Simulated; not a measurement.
# Li2EuGeS4: the cost of one run

Method: DFT PBEsol, scalar-relativistic, plane waves, PAW.

### 1 The structure to begin with

The cell holds 16 atoms (Eu2Ge2Li3S8Sr): a = 6.489 Å, b = 6.489 Å, c = 7.471 Å, α = 90.00°, β = 90.00°, γ = 90.00°.

As a file:

```
Sr Li Eu Ge S
1.0
     6.48918    0.00000    0.00000
     0.00000    6.48918    0.00000
     0.00000    0.00000    7.47076
Sr Li Eu Ge S
1 3 2 2 8
Direct
  0.00000 0.50000 0.25000
  0.50000 0.00000 0.75000
  0.50000 0.00000 0.25000
  0.00000 0.50000 0.75000
  0.00000 0.00000 0.00000
  0.50000 0.50000 0.50000
  0.00000 0.00000 0.50000
  0.50000 0.50000 0.00000
  0.29997 0.29997 0.16873
  0.79997 0.79997 0.66873
  0.79997 0.20003 0.33127
  0.29997 0.70003 0.83127
  0.20003 0.20003 0.66873
  0.70003 0.70003 0.16873
  0.20003 0.79997 0.33127
  0.70003 0.29997 0.83127
```

The host was relaxed before at PBEsol: a = 6.489 Å, b = 6.489 Å, c = 7.471 Å, α = 90.00°, β = 90.00°, γ = 90.00° (conventional cell), 19.662 Å³/atom.

Places, in fractions of the supercell: Sr in place of Li at (0.000, 0.500, 0.250). The start keeps the symmetry of the ideal site.

### 2 The perfect crystal in the supercell of 16 atoms

input.yaml

```yaml
crystal:
  lattice:
    - [6.4891831338, 0.0, 0.0]
    - [0.0, 6.4891831338, 0.0]
    - [0.0, 0.0, 7.4707588568]
  atoms:
    - { symbol: Li, position: [0.0, 0.5, 0.25] }
    - { symbol: Li, position: [0.5, 0.0, 0.75] }
    - { symbol: Li, position: [0.5, 0.0, 0.25] }
    - { symbol: Li, position: [0.0, 0.5, 0.75] }
    - { symbol: Eu, position: [0.0, 0.0, 0.0], spin: 7.46 }
    - { symbol: Eu, position: [0.5, 0.5, 0.5], spin: 7.46 }
    - { symbol: Ge, position: [0.0, 0.0, 0.5] }
    - { symbol: Ge, position: [0.5, 0.5, 0.0] }
    - { symbol: S, position: [0.299966351, 0.299966351, 0.1687291383] }
    - { symbol: S, position: [0.799966351, 0.799966351, 0.6687291383] }
    - { symbol: S, position: [0.799966351, 0.200033649, 0.3312708617] }
    - { symbol: S, position: [0.299966351, 0.700033649, 0.8312708617] }
    - { symbol: S, position: [0.200033649, 0.200033649, 0.6687291383] }
    - { symbol: S, position: [0.700033649, 0.700033649, 0.1687291383] }
    - { symbol: S, position: [0.200033649, 0.799966351, 0.3312708617] }
    - { symbol: S, position: [0.700033649, 0.299966351, 0.8312708617] }
basis:
  ecutwfc: 420
  xc_grid: 2
kpoints:
  mp_grid: { grid: [3, 3, 3], shift: [0.0, 0.0, 0.0] }
hamiltonian:
  xc: pbesol
scf:
  occupations: { method: gaussian, width: 0.05 }
  lower_state_search: "off"
output:
  forces: true
  stress: true
  eigenvalues: true
  populations: true
  hubbard: { sites: [{ species: Eu, l: f }] }
  write_density: true
  write_potential: true
  elf: true
  volumetric_format: npy
magnetization:
  spin_polarized: true
```

On the command line:

```console
> dft run input.yaml --threads 8 --pin off --max-ram 14336MiB --backend cpu --events-out ev --progress --plain --runs-dir out
```

What time and memory should one allow on 8 threads of Arm Neoverse V2, shared host?

About 10 s, with a peak of 1.4 GiB.
